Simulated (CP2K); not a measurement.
**CH4OSSi (SMILES CS[Si]O) at AM1**

What is the vertical ionisation energy of CH4OSSi at AM1? 

Program for the calculation: CP2K 2026.2.

3 further runs of the same task are left out: 3 set aside as unsound or not needed.

## (1) The system as given

The species is CH4OSSi (8 atoms), meant as a singlet with charge 0. As SMILES, `CS[Si]O`. The coordinates come from a PBE0-D4/def2-TZVP relaxation. This is a higher conformer, about 8 kJ/mol above the lowest found by a separate search.

Bond lengths: C1–S2 1.813 Å, S2–Si3 2.160 Å, Si3–O4 1.651 Å, C1–H5 1.091 Å, C1–H6 1.089 Å, C1–H7 1.091 Å, O4–H8 0.961 Å. Angles: C1–S2–Si3 107.1°, S2–Si3–O4 103.8°, S2–C1–H5 111.2°, S2–C1–H6 107.4°, S2–C1–H7 111.2°, Si3–O4–H8 121.8°, H5–C1–H6 108.2°, H5–C1–H7 110.5°, H6–C1–H7 108.2°.

## (2) Energy and gradient at AM1

molecule.xyz

```xyz
8

C      0.724400     0.538800    -0.590400
S     -0.196900    -0.844100    -1.315700
Si    -1.496600    -1.621200     0.224800
O     -1.178800    -0.661400     1.529900
H      1.342300     0.206500     0.245200
H      1.381900     0.933200    -1.364100
H      0.052500     1.338200    -0.274000
H     -0.536700     0.052800     1.488400
```

molecule.inp

```
&FORCE_EVAL
    METHOD QS
    &DFT
        &QS
            METHOD AM1
            EPS_DEFAULT 1.0E-10
            &SE
                &COULOMB
                    CUTOFF [angstrom] 50
                    RC_RANGE [angstrom] 0
                &END COULOMB
                &EXCHANGE
                    CUTOFF [angstrom] 50
                    RC_RANGE [angstrom] 0
                &END EXCHANGE
            &END SE
        &END QS
        &POISSON
            PERIODIC NONE
            POISSON_SOLVER ANALYTIC
        &END POISSON
        &SCF
            SCF_GUESS ATOMIC
            EPS_SCF 1.0E-07
            MAX_SCF 80
            ADDED_MOS 8
            &DIAGONALIZATION
                ALGORITHM STANDARD
            &END DIAGONALIZATION
            &MIXING
                METHOD DIRECT_P_MIXING
                ALPHA 0.4
            &END MIXING
        &END SCF
        &PRINT
            &MOMENTS
                PERIODIC F
                REFERENCE COM
                MAX_MOMENT 1
            &END MOMENTS
            &MO ON
                ENERGIES T
                OCCUPATION_NUMBERS T
                NDIGITS 6
                &EACH
                    QS_SCF 0
                &END EACH
                ADD_LAST NUMERIC
            &END MO
            &HIRSHFELD OFF
            &END HIRSHFELD
        &END PRINT
    &END DFT
    &SUBSYS
        &CELL
            ABC 14.9 15 14.9
            PERIODIC NONE
        &END CELL
        &TOPOLOGY
            COORD_FILE_NAME molecule.xyz
            COORD_FILE_FORMAT XYZ
            &CENTER_COORDINATES
            &END CENTER_COORDINATES
        &END TOPOLOGY
    &END SUBSYS
    &PRINT
        &FORCES ON
        &END FORCES
    &END PRINT
&END FORCE_EVAL

&GLOBAL
    PROJECT molecule
    RUN_TYPE ENERGY_FORCE
    PRINT_LEVEL MEDIUM
&END GLOBAL
```

The run is started by

```sh
OMP_NUM_THREADS=1 cp2k.psmp molecule.inp > molecule.out
```

The log of the run:

```text
CP2K| version string:                                       CP2K version 2026.2
[...]
 GLOBAL| Method name                                                        CP2K
[...]
 GLOBAL| Run type                                                   ENERGY_FORCE
[...]
                             - Atoms:                                          8
[...]
                             - Spherical basis functions:                     20
[...]
 Number of electrons:                                                         24
[...]
     1 P_Mix/Diag. 0.40E+00    0.0     0.63919979       -23.9802639130 -2.40E+01
[...]
    19 DIIS/Diag.  0.30E-07    0.0     0.00000005       -28.7132505533 -9.24E-14
  *** SCF run converged in    19 steps ***
  Core-core repulsion energy [eV]:                           1323.29434992303436
  Core Hamiltonian energy [eV]:                             -1279.58194765541043
  Two-electron integral energy [eV]:                        -1650.07936968782747
  Electronic energy [eV]:                                   -2104.62163249932428
  Total energy [eV]:                                         -781.32728257628969
  Atomic reference energy [eV]:                               779.84520736586603
  Heat of formation [kcal/mol]:                               -34.17746898832274
[...]
 SE_DIPOLE| Moment [Debye]         -1.39563769      -2.40299174      -1.76706760
 SE_DIPOLE| Derivative [a.u.]       0.00000000       0.00000000       0.00000000
 ENERGY| Total FORCE_EVAL ( QS ) energy [hartree]            -28.713250553335502
 FORCES| Atomic forces [hartree/bohr]
 FORCES|   Atom     x               y               z               |f|
 FORCES|      1 -1.29274811E-02 -1.74222770E-02 -5.96474238E-03   2.24996368E-02
 FORCES|      2  2.83469243E-02  2.23455149E-02 -2.18351471E-02   4.21858246E-02
 FORCES|      3 -2.78929337E-02 -3.91493732E-02 -1.60083690E-02   5.06651463E-02
 FORCES|      4  1.51082946E-02  3.45816118E-02  3.78447260E-02   5.34450347E-02
 FORCES|      5  6.40816314E-03 -6.65272037E-03  1.14492952E-02   1.47108669E-02
 FORCES|      6  8.59624561E-03  2.61360419E-03 -1.56613445E-02   1.80555830E-02
 FORCES|      7 -1.10172578E-02  8.61575559E-03  4.40930570E-03   1.46646919E-02
 FORCES|      8 -6.62195511E-03 -4.93211585E-03  5.76627605E-03   1.00710474E-02
 FORCES| Sum    -2.22044605E-16  2.77555756E-16 -7.28583860E-16
 FORCES| Total atomic force                                       8.10663583E-16
[...]
```

It took 0.93 s on 1 thread of Intel Xeon Platinum 8375C at 2.90GHz (Ice Lake), shared host; peak memory 0.19 GiB.

## (3) The doublet cation, same level

molecule.xyz is that of step 2.

gas.inp

```
&GLOBAL
  PROJECT gas
  RUN_TYPE ENERGY_FORCE
  PRINT_LEVEL MEDIUM
&END GLOBAL

&FORCE_EVAL
  METHOD QUICKSTEP
  &DFT
    CHARGE 1
    MULTIPLICITY 2
    UKS T
    &QS
      METHOD AM1
      EPS_DEFAULT 1.0E-10
      &SE
        &COULOMB
          CUTOFF [angstrom] 50
          RC_RANGE [angstrom] 0
        &END COULOMB
        &EXCHANGE
          CUTOFF [angstrom] 50
          RC_RANGE [angstrom] 0
        &END EXCHANGE
      &END SE
    &END QS
    &POISSON
      PERIODIC NONE
      POISSON_SOLVER ANALYTIC
    &END POISSON
    &SCF
      SCF_GUESS ATOMIC
      EPS_SCF 1.0E-07
      MAX_SCF 80
      &DIAGONALIZATION
        ALGORITHM STANDARD
      &END DIAGONALIZATION
      &MIXING
        METHOD DIRECT_P_MIXING
        ALPHA 0.4
      &END MIXING
    &END SCF
    &PRINT
      &MOMENTS
        PERIODIC F
        REFERENCE COM
        MAX_MOMENT 1
      &END MOMENTS
      &MO ON
        ENERGIES T
        OCCUPATION_NUMBERS T
        NDIGITS 6
        &EACH
          QS_SCF 0
        &END EACH
        ADD_LAST NUMERIC
      &END MO
      &HIRSHFELD OFF
      &END HIRSHFELD
    &END PRINT
  &END DFT
  &SUBSYS
    &CELL
      ABC [angstrom] 14.9 15 14.9
      PERIODIC NONE
    &END CELL
    &TOPOLOGY
      COORD_FILE_NAME molecule.xyz
      COORD_FILE_FORMAT XYZ
      &CENTER_COORDINATES
      &END CENTER_COORDINATES
    &END TOPOLOGY
  &END SUBSYS
  &PRINT
    &FORCES ON
    &END FORCES
  &END PRINT
&END FORCE_EVAL
```

The run is started by

```sh
OMP_NUM_THREADS=1 cp2k.psmp gas.inp > gas.out
```

The log of the run:

```text
CP2K| version string:                                       CP2K version 2026.2
[...]
 GLOBAL| Method name                                                        CP2K
[...]
 GLOBAL| Run type                                                   ENERGY_FORCE
[...]
                             - Atoms:                                          8
[...]
                             - Spherical basis functions:                     20
[...]
 Number of electrons:                                                         12
[...]
     1 P_Mix/Diag. 0.40E+00    0.0     0.38032686       -23.5278838954 -2.35E+01
[...]
    35 DIIS/Diag.  0.83E-07    0.0     0.00000009       -28.4290652648 -1.46E-13
  *** SCF run converged in    35 steps ***
  Core-core repulsion energy [eV]:                           1323.29434992303436
  Core Hamiltonian energy [eV]:                             -1245.74280671663519
  Two-electron integral energy [eV]:                        -1702.29150161960274
  Electronic energy [eV]:                                   -2096.88855752643667
  Total energy [eV]:                                         -773.59420760340220
  Atomic reference energy [eV]:                               779.84520736586603
  Heat of formation [kcal/mol]:                               144.15149044058163
[...]
 SE_DIPOLE| Moment [Debye]          1.52661983       0.94216059      -1.74073316
 SE_DIPOLE| Derivative [a.u.]       0.00000000       0.00000000       0.00000000
 ENERGY| Total FORCE_EVAL ( QS ) energy [hartree]            -28.429065264794069
 FORCES| Atomic forces [hartree/bohr]
 FORCES|   Atom     x               y               z               |f|
 FORCES|      1 -1.80715823E-02 -1.92189627E-02  2.91505154E-03   2.65414420E-02
 FORCES|      2  1.48833657E-02  8.02305866E-03 -1.95690564E-02   2.58617868E-02
 FORCES|      3 -3.62658237E-03 -1.25134457E-02 -1.82904091E-02   2.24561236E-02
 FORCES|      4  1.07148327E-03  1.57582824E-02  3.17326792E-02   3.54462194E-02
 FORCES|      5  8.81382044E-03 -6.68802507E-03  1.18057922E-02   1.61799209E-02
 FORCES|      6  1.01286124E-02  2.44319048E-03 -1.98402204E-02   2.24096478E-02
 FORCES|      7 -1.12853978E-02  1.09241024E-02  3.69033890E-03   1.61342746E-02
 FORCES|      8 -1.91371940E-03  1.27179965E-03  7.55582402E-03   7.89748523E-03
 FORCES| Sum     4.44089210E-16  6.86950496E-16 -1.24900090E-16
 FORCES| Total atomic force                                       8.27475827E-16
[...]
```

Wall time 0.99 s (1 thread of Intel Xeon Platinum 8375C at 2.90GHz (Ice Lake), shared host); peak memory 0.18 GiB.

## (4) Results

Level: AM1.

| quantity | value |
| --- | --- |
| singlet CH4OSSi: total energy | -28.71325 Eh |
| singlet CH4OSSi: dipole moment | 3.29 D |
| singlet CH4OSSi: HOMO energy | -8.19 eV |
| singlet CH4OSSi: LUMO energy | -0.94 eV |
| singlet CH4OSSi: HOMO–LUMO gap | 7.24 eV |
| singlet CH4OSSi: heat of formation at this unrelaxed shape | -34.2 kcal/mol |
| singlet CH4OSSi: largest force on an atom | 2.748 eV/Å |
| doublet cation: total energy | -28.42907 Eh |
| doublet cation: HOMO energy (highest over α and β) | -14.87 eV |
| doublet cation: heat of formation at this unrelaxed shape | 144.2 kcal/mol |
| doublet cation: largest force on an atom | 1.823 eV/Å |
| vertical ionisation energy (to the doublet cation) | 7.733 eV |

The vertical ionisation energy comes to 7.73 eV (178 kcal/mol). The largest force (singlet CH4OSSi) is 2.75 eV/Å: the shape isn't a stationary point for this species at this level.
